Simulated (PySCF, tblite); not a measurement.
# C₆H₁₄AsB: geometry, infrared bands and NMR shifts

Wanted: the infrared bands and NMR shifts of C₆H₁₄AsB (`[BH3-][AsH2+][C@@H](C)CCC#C`), by calculation.

Computed with tblite 0.8.0 and PySCF 2.14.0, with density-fitted response routines of our own, on a single molecule in the gas phase. Atoms count from 0, in the outputs and in this text.

## 1. The molecule as given

22 atoms, charge 0, multiplicity 1; geometry from: force field or distance geometry start.

Bonds of the start (Å): B0–As1 2.07, As1–C2 1.97, C2–C3 1.50, C2–C4 1.50, C4–C5 1.51, C5–C6 1.48, C6–C7 1.20, B0–H8 1.19, B0–H9 1.19, B0–H10 1.20, As1–H11 1.55, As1–H12 1.53, C2–H13 1.09, C3–H14 1.11, C3–H15 1.11, C3–H16 1.11, C4–H17 1.13, C4–H18 1.12, C5–H19 1.11, C5–H20 1.11, C7–H21 1.06.

## 2. Optimising the geometry with GFN2-xTB

The job: settings as JSON, then the geometry in Å.

```
{"job": {"kind": "relax", "xc": "GFN2-xTB", "basis": "xTB"}, "charge": 0, "multiplicity": 1}
B      3.036800     0.486900     0.362100
As     1.909200    -0.878100    -0.719100
C      0.069700    -0.980200    -0.007900
C      0.193600    -0.810100     1.481100
C     -0.814200     0.094700    -0.567300
C     -2.246000     0.078600    -0.083800
C     -2.956900     1.203000    -0.739300
C     -3.528200     2.119800    -1.265800
H      2.598300     1.579500     0.181300
H      4.168400     0.423400     0.009800
H      3.030100     0.238900     1.532100
H      2.611400    -2.259500    -0.616200
H      1.900800    -0.425700    -2.176500
H     -0.343800    -1.968600    -0.230600
H      1.254300    -0.854300     1.788000
H     -0.384300    -1.554900     2.075900
H     -0.137700     0.216100     1.745600
H     -0.887700    -0.043400    -1.684900
H     -0.338500     1.095200    -0.397900
H     -2.756000    -0.868100    -0.356100
H     -2.350100     0.209900     1.012100
H     -4.039400     2.916400    -1.744200
```

Started as:

```bash
> OMP_NUM_THREADS=1 python probes_run.py task.json out
```

This one command runs all jobs of the session in turn.

Standard output:

```text
step      E/eV     max force
  0    -638.73634    2.185
  1    -638.93255    1.537
  2    -639.06905    1.092
  3    -639.10072    3.515
  4    -639.20310    0.971
  5    -639.24875    0.737
  6    -639.29774    0.428
  7    -639.31645    0.341
  8    -639.33683    0.272
  9    -639.35332    0.339
 10    -639.37248    0.403
 11    -639.38791    0.343
 12    -639.40079    0.300
 13    -639.41228    0.285
 14    -639.42302    0.260
 15    -639.43189    0.217
 16    -639.43921    0.190
 17    -639.44571    0.240
 18    -639.45191    0.215
 19    -639.45749    0.173
 20    -639.46230    0.169
 21    -639.46711    0.172
 22    -639.47248    0.214
 23    -639.47787    0.193
 24    -639.48262    0.190
 25    -639.48682    0.177
 26    -639.49118    0.176
 27    -639.49717    0.223
 28    -639.50598    0.227
 29    -639.51556    0.233
 30    -639.52245    0.178
 31    -639.52819    0.147
 32    -639.53177    0.165
 33    -639.53309    0.292
 34    -639.53797    0.130
 35    -639.54170    0.095
 36    -639.54564    0.106
 37    -639.54830    0.132
 38    -639.55082    0.109
 39    -639.55360    0.111
 40    -639.55543    0.079
 41    -639.55640    0.080
 42    -639.55825    0.078
 43    -639.56049    0.095
 44    -639.56286    0.114
 45    -639.56441    0.096
 46    -639.56542    0.080
 47    -639.56619    0.065
 48    -639.56695    0.058
 49    -639.56764    0.084
 50    -639.56829    0.087
 51    -639.56889    0.070
 52    -639.56961    0.070
 53    -639.57035    0.099
 54    -639.57126    0.087
 55    -639.57189    0.050
 56    -639.57228    0.038
 57    -639.57254    0.049
 58    -639.57286    0.053
 59    -639.57325    0.058
 60    -639.57371    0.067
 61    -639.57425    0.065
 62    -639.57489    0.076
 63    -639.57567    0.077
 64    -639.57658    0.077
 65    -639.57752    0.086
 66    -639.57837    0.076
 67    -639.57915    0.069
 68    -639.57989    0.054
 69    -639.58059    0.052
 70    -639.58120    0.061
 71    -639.58167    0.056
 72    -639.58204    0.041
 73    -639.58238    0.053
 74    -639.58269    0.044
 75    -639.58295    0.055
 76    -639.58314    0.033
 77    -639.58326    0.022
 78    -639.58336    0.022
 79    -639.58346    0.033
 80    -639.58358    0.028
 81    -639.58367    0.024
 82    -639.58374    0.021
 83    -639.58381    0.025
 84    -639.58393    0.033
 85    -639.58407    0.030
 86    -639.58421    0.030
 87    -639.58434    0.027
 88    -639.58447    0.027
 89    -639.58460    0.026
 90    -639.58475    0.025
 91    -639.58491    0.029
 92    -639.58510    0.034
 93    -639.58532    0.044
 94    -639.58555    0.037
 95    -639.58574    0.025
 96    -639.58588    0.025
 97    -639.58603    0.031
 98    -639.58620    0.032
 99    -639.58637    0.026
100    -639.58652    0.023
101    -639.58662    0.021
102    -639.58672    0.019
103    -639.58679    0.017
104    -639.58685    0.018
105    -639.58689    0.016
106    -639.58693    0.014
107    -639.58700    0.022
108    -639.58706    0.081
109    -639.58713    0.046
110    -639.58719    0.030
111    -639.58727    0.015
112    -639.58732    0.017
113    -639.58744    0.031
114    -639.58758    0.031
115    -639.58772    0.029
116    -639.58784    0.028
117    -639.58792    0.022
118    -639.58799    0.021
119    -639.58807    0.020
120    -639.58813    0.012
121    -639.58817    0.010
```

Relaxation path: (not every step is listed)

```tsv
step	energy from step 0 (eV)	largest force (eV/Å)
0	0.0000	2.1847
1	-0.1962	1.5371
2	-0.3327	1.0918
3	-0.3644	3.5148
4	-0.4668	0.9706
5	-0.5124	0.7368
6	-0.5614	0.4276
7	-0.5801	0.3414
8	-0.6005	0.2717
18	-0.7156	0.2154
28	-0.7696	0.2266
38	-0.8145	0.1091
48	-0.8306	0.0583
58	-0.8365	0.0535
68	-0.8435	0.0541
78	-0.8470	0.0220
88	-0.8481	0.0273
98	-0.8499	0.0320
108	-0.8507	0.0806
116	-0.8515	0.0279
117	-0.8516	0.0218
118	-0.8516	0.0205
119	-0.8517	0.0203
120	-0.8518	0.0117
121	-0.8518	0.0097
```

Close pairs (by a distance rule), those that changed most:

```tsv
bond	before (Å)	after (Å)	change (Å)
As1–H11	1.553	1.491	-0.062
As1–H12	1.526	1.491	-0.035
C5–C6	1.483	1.449	-0.034
C4–H17	1.128	1.100	-0.029
B0–As1	2.075	2.048	-0.026
C2–C4	1.500	1.526	+0.026
C3–H15	1.115	1.089	-0.025
C4–H18	1.121	1.096	-0.024
```

The next job starts from the end point, and lists it.

## 3. Infrared spectrum with GFN2-xTB

The job: settings as JSON, then the geometry in Å.

```
{"job": {"kind": "ir", "xc": "GFN2-xTB", "basis": "xTB"}, "charge": 0, "multiplicity": 1}
B      3.129466     0.786142     0.148496
As     1.957800    -0.744215    -0.544349
C      0.082315    -0.966389     0.075706
C      0.093259    -1.092545     1.593468
C     -0.712478     0.236432    -0.423740
C     -2.212696     0.147935    -0.115040
C     -2.942570     1.192915    -0.804281
C     -3.519802     2.054287    -1.400877
H      2.519244     1.769478    -0.140780
H      4.171845     0.676997    -0.415124
H      3.188116     0.584121     1.323360
H      2.419587    -2.151244    -0.366953
H      1.724894    -0.916214    -2.006990
H     -0.327922    -1.881422    -0.366427
H      0.751658    -1.912969     1.894915
H     -0.900313    -1.290575     1.993806
H      0.474003    -0.170944     2.038760
H     -0.584141     0.314569    -1.513165
H     -0.301312     1.150516     0.020856
H     -2.599506    -0.823979    -0.439110
H     -2.387516     0.245789     0.959460
H     -4.034341     2.810699    -1.913626
```

Standard output:

```text
mode    cm-1     km/mol
  1      39.3      4.31
  2      63.1      0.47
  3      80.0      3.44
  4      84.7      0.39
  5     112.0      2.67
  6     152.8      0.97
  7     205.1      1.30
  8     219.4      0.13
  9     243.7      0.14
 10     260.9      0.90
 11     270.9      5.36
 12     298.9      0.15
 13     386.4      0.15
 14     410.9      0.02
 15     452.6      1.01
 16     605.0     13.71
 17     643.5     20.76
 18     653.3     19.55
 19     667.8     15.10
 20     685.1    144.68
 21     766.5     90.47
 22     793.9      3.48
 23     798.6      1.36
 24     921.5      4.28
 25     951.5      2.83
 26     970.8    262.89
 27     997.4      5.08
 28    1012.0      4.53
 29    1064.7      2.61
 30    1078.5     84.67
 31    1099.1      0.40
 32    1127.7      0.94
 33    1152.0      6.80
 34    1188.2     39.71
 35    1189.5     37.85
 36    1204.5      4.86
 37    1252.5      1.20
 38    1268.4      4.10
 39    1308.0      0.33
 40    1345.1      1.12
 41    1405.2      6.74
 42    1451.5      0.98
 43    1471.2      0.84
 44    1483.2      4.19
 45    1491.0      5.23
 46    1976.2    674.35
 47    1981.0    469.49
 48    2298.3     19.55
 49    2405.4    161.46
 50    2413.4    101.53
 51    2440.3    152.67
 52    2885.7     33.81
 53    2898.7     44.94
 54    2927.8      7.37
 55    2940.1     56.11
 56    2953.3     43.59
 57    2965.4     27.14
 58    2983.3     21.36
 59    3010.5     41.74
 60    3399.9      4.02
```

Which atoms move in the most intense modes:

```tsv
cm⁻¹	km/mol	atoms
685	144.7	H11 18 %, H12 17 %, C2 16 %, H9 13 %
766	90.5	H9 31 %, H12 21 %, H11 19 %, B0 11 %
971	262.9	H11 42 %, H12 42 %
1976	674.4	H11 83 %, H12 16 %
1981	469.5	H12 83 %, H11 16 %
2405	161.5	H10 81 %, H8 10 %
2413	101.5	H8 82 %, H10 12 %
2440	152.7	H9 92 %
```

## 4. Shielding tensors: PBE0/pcSseg-1

Settings changed since step 3:

```diff
@@ -1,2 +1,2 @@
-{"job": {"kind": "ir", "xc": "GFN2-xTB", "basis": "xTB"}, "charge": 0, "multiplicity": 1}
+{"job": {"kind": "nmr", "xc": "PBE0", "basis": "pcSseg-1"}, "charge": 0, "multiplicity": 1}
 B      3.129466     0.786142     0.148496
```

Method: GIAO PBE0/pcSseg-1 NMR shielding, non-relativistic, gas phase.

Standard output:

```text
coarse grid: 78200 points
cycle   1  E = -2496.7120782269  dE = -8.233e-02  |g| = 8.891e-01  |ddm| = 4.285e+00
cycle   2  E = -2496.7082293125  dE =  3.849e-03  |g| = 7.996e-01  |ddm| = 1.393e+00
cycle   3  E = -2496.8138771376  dE = -1.056e-01  |g| = 1.010e-01  |ddm| = 7.652e-01
cycle   4  E = -2496.8151851367  dE = -1.308e-03  |g| = 5.086e-02  |ddm| = 1.215e-01
cycle   5  E = -2496.8157684497  dE = -5.833e-04  |g| = 1.639e-02  |ddm| = 4.502e-02
cycle   6  E = -2496.8158312418  dE = -6.279e-05  |g| = 3.864e-03  |ddm| = 1.623e-02
cycle   7  E = -2496.8158348896  dE = -3.648e-06  |g| = 1.123e-03  |ddm| = 4.368e-03
final grid: 166744 points
cycle   8  E = -2496.8159367479  dE =  2.387e-07  |g| = 1.574e-03  |ddm| = 4.251e-03
cycle   9  E = -2496.8159357546  dE =  9.933e-07  |g| = 2.483e-03  |ddm| = 3.848e-03
cycle  10  E = -2496.8159374023  dE = -1.648e-06  |g| = 3.628e-04  |ddm| = 2.317e-03
cycle  11  E = -2496.8159374346  dE = -3.230e-08  |g| = 4.474e-05  |ddm| = 2.799e-04
cycle  12  E = -2496.8159374351  dE = -5.148e-10  |g| = 9.042e-06  |ddm| = 5.373e-05
converged SCF energy = -2496.8159374351

GIAO shielding tensors (ppm)
atom      isotropic    diamagn.    paramagn.     s11        s22        s33       span
  0 B      149.610     189.160     -39.551    141.951    147.002    159.876     17.925
  1 As    1474.498    2878.976   -1404.478   1351.596   1394.485   1677.412    325.817
  2 C      150.537     250.815    -100.278    135.475    150.528    165.609     30.134
  3 C      168.941     248.945     -80.003    157.319    165.182    184.323     27.004
  4 C      148.373     252.200    -103.826    128.921    145.586    170.613     41.692
  5 C      166.721     249.986     -83.265    150.351    169.853    179.958     29.608
  6 C       99.502     256.640    -157.137     -3.808      5.157    297.159    300.967
  7 C      110.461     257.181    -146.720     38.363     39.704    253.316    214.953
  8 H       30.555      29.492       1.063     25.934     29.753     35.977     10.043
  9 H       30.602      28.423       2.179     26.228     28.335     37.243     11.014
 10 H       30.547      29.024       1.523     26.223     29.176     36.242     10.018
 11 H       27.407      30.766      -3.359     20.059     22.597     39.564     19.504
 12 H       27.450      31.320      -3.870     19.958     23.172     39.221     19.263
 13 H       29.482      34.142      -4.659     25.447     28.493     34.507      9.059
 14 H       30.424      30.691      -0.268     24.989     28.813     37.469     12.479
 15 H       30.295      30.711      -0.416     24.597     29.122     37.165     12.568
 16 H       30.403      31.502      -1.099     26.193     29.548     35.469      9.276
 17 H       29.834      34.273      -4.439     23.220     31.596     34.686     11.466
 18 H       29.617      33.874      -4.258     24.258     31.971     32.621      8.364
 19 H       29.752      28.165       1.587     23.867     30.617     34.773     10.906
 20 H       29.181      28.504       0.677     22.892     30.945     33.707     10.816
 21 H       30.243      33.864      -3.621     24.884     25.024     40.820     15.936
```

It took 2 min on 1 thread of Arm Neoverse N1, shared host; peak memory 1 GiB.

The references, computed at this level on geometries of the same kind, shield at (ppm): 1H TMS 31.72, 13C TMS 186.9, 11B BF3·OEt2 100.1, 75As AsH3 1989. Their shielding less the atom's gives the shift. The references are single molecules in the gas phase. Shifts against hydride references such as AlH4− lie on their own scale. Atoms listed in one row are averaged.

```tsv
atoms	environment	σ (ppm)	δ (ppm)
C6	alkyne carbon	99.5	87.4
C7	terminal alkyne carbon	110.5	76.5
C4	sp3 CH2	148.4	38.6
C2	sp3 CH bonded to As	150.5	36.4
C5	propargylic sp3 CH2	166.7	20.2
C3	methyl carbon	168.9	18.0
H11	hydrogen on an arsenic bonded to C, B	27.41	4.31
H12	hydrogen on an arsenic bonded to C, B	27.45	4.27
H20	hydrogen on a propargylic sp3 CH2	29.18	2.54
H13	hydrogen on an sp3 CH bonded to As	29.48	2.23
H18	hydrogen on an sp3 CH2	29.62	2.10
H19	hydrogen on a propargylic sp3 CH2	29.75	1.96
H17	hydrogen on an sp3 CH2	29.83	1.88
H21	hydrogen on a terminal alkyne carbon	30.24	1.47
H14, H15, H16	hydrogen on a methyl carbon	30.37	1.34
H8, H9, H10	hydrogen on a boron bonded to As	30.57	1.15
B0	boron bonded to As, 3 H	149.6	-49.5
As1	arsenic bonded to C, B, 2 H	1474	514
```

Charges from the same density, by scheme (e):

```tsv
atoms	Mulliken	IAO	Hirshfeld	ESP fit
B0	-0.16	-0.63	-0.14	-0.13
As1	0.12	0.72	0.38	0.30
C2	-0.49	-0.26	-0.05	-0.02
C3	-0.21	-0.42	-0.12	-0.32
C4	-0.20	-0.25	-0.06	-0.01
C5	-0.13	-0.27	-0.05	-0.06
C6	0.18	-0.02	-0.04	-0.05
C7	-0.38	-0.25	-0.12	-0.44
```

Mayer bond orders: B0–As1 0.74, As1–C2 0.98, C2–C3 0.99, C2–C4 0.97, C4–C5 1.03, C5–C6 1.13, C6–C7 2.52.

The fields below are evaluated on a grid from the run's orbitals.

Frontier orbitals at PBE0/pcSseg-1, with the share of their density that lies nearest to each atom:

```tsv
orbital	energy (eV)	lies on
HOMO	-7.92	C6, C7 about 35 % each
LUMO	0.09	As1 21 %; H11, H12 about 14 % each; H13 10 %
```

ELF in a plane through or near 7 of the atoms.

Ten even steps from ' ' (0.00) to '@' (1.00):
```
                                                        
                                                        
                                                        
            --::    ..                                  
          %%@@@@--::++--              ..::==@@@@--      
        ::@@@@@@**==**==            ::==++%%@@@@%%      
        --@@@@@@**--++::            ==####**@@@@##      
        ..%%@@@@::--++::    --==..  ++%%##**%%%%::      
          ..::--++%%##++  ::####==  **::++****==        
              ..==**++++::--**..##**@@==--%%**--        
                ::========**##--@@--++%%****++::        
                  ..  ::##**++::++::==--..::..          
                    ..==##%%==  ..**++::                
                  ..%%%%++**++    ::::                  
                  ##@@@@####%%**                        
                  ##@@@@++**@@##                        
                  ..##**  ..==::                        
                                                        
                                                        
                                                        
```
The map spans 14.9 Å across and 10.1 Å up, centred on the molecule. Atoms in the plane (x, y in Å): C4 (0.8, 0.2), C5 (2.2, -0.5), C6 (3.2, 0.5), C7 (4.1, 1.3), H9 (-3.8, 2.0), H14 (-1.5, -2.3), H21 (4.9, 2.0).

log10 of the density (e/Å³) in the same plane.

Ten even steps from ' ' (-4.0) to '@' (1.7):
```
                                                        
                ....                                    
          ....::::::....                  ....          
        ..::----------::::..        ..::::::::::..      
      ..::--==++======--::..........::--====++==--..    
      ..::==++**++++++==--::::::::::--==++++**++--::    
      ..--==**##****++++----======--==++**####**==::    
      ..::==++********++====++++++==++**##@@##++==::    
      ..::--==++******++++++**##**++**######**++--::    
        ..::--==++******++**##%%##**######**++==::..    
        ..::--==++++**********##########**++==--::..    
          ..::--====++++**##******####**++==--::..      
            ..::----++**####**++++****++==--::..        
              ..--==++**####**====++++==--::..          
              ..::==**##******++--------::              
                ::--++**++++++==--::::....              
                ..::--========--::..                    
                  ..::::::::::..                        
                      ......                            
                                                        
```
The map spans 14.9 Å across and 10.1 Å up, centred on the molecule. Atoms in the plane (x, y in Å): C4 (0.8, 0.2), C5 (2.2, -0.5), C6 (3.2, 0.5), C7 (4.1, 1.3), H9 (-3.8, 2.0), H14 (-1.5, -2.3), H21 (4.9, 2.0).

On the surface of density 0.002 e/bohr³ the electrostatic potential runs from -1.27 to 1.24 V.

## 5. What came out

| quantity | value |
| --- | --- |
| strongest single infrared mode (GFN2-xTB) | 1976 cm⁻¹, 674 km/mol |
| zero-point energy (GFN2-xTB) | 108.4 kcal/mol |
| 13C shifts against TMS (PBE0/pcSseg-1) | 87.4, 76.5, 38.6, 36.4, 20.2, 18.0 ppm |
| 1H shifts against TMS (PBE0/pcSseg-1, means over atoms taken as alike) | 4.31, 4.27, 2.54, 2.23, 2.10, 1.96, 1.88, 1.47, 1.34, 1.15 ppm |
| 11B shifts against BF3·OEt2 (PBE0/pcSseg-1) | -49.5 ppm |
| 75As shifts against AsH3 (PBE0/pcSseg-1) | 514 ppm |
| surface potential, least and greatest | -1.27 V and 1.24 V |

Relaxing lowered the energy by 0.852 eV in 121 steps; the close pair that moved most is As1–H11, from 1.553 to 1.491 Å. No mode is imaginary among the 60: a minimum at this level. The strongest single mode, at 1976 cm⁻¹, moves mainly H11. GFN2-xTB is a fitted tight-binding method: band positions and strengths are rough. Its intensities can rank the bands wrongly. At PBE0/pcSseg-1: Shielding is most anisotropic at As1 (span 326 ppm, paramagnetic term -1404 ppm). Spin-orbit coupling is left out, which matters for shieldings and couplings at and beside the heavy atoms.
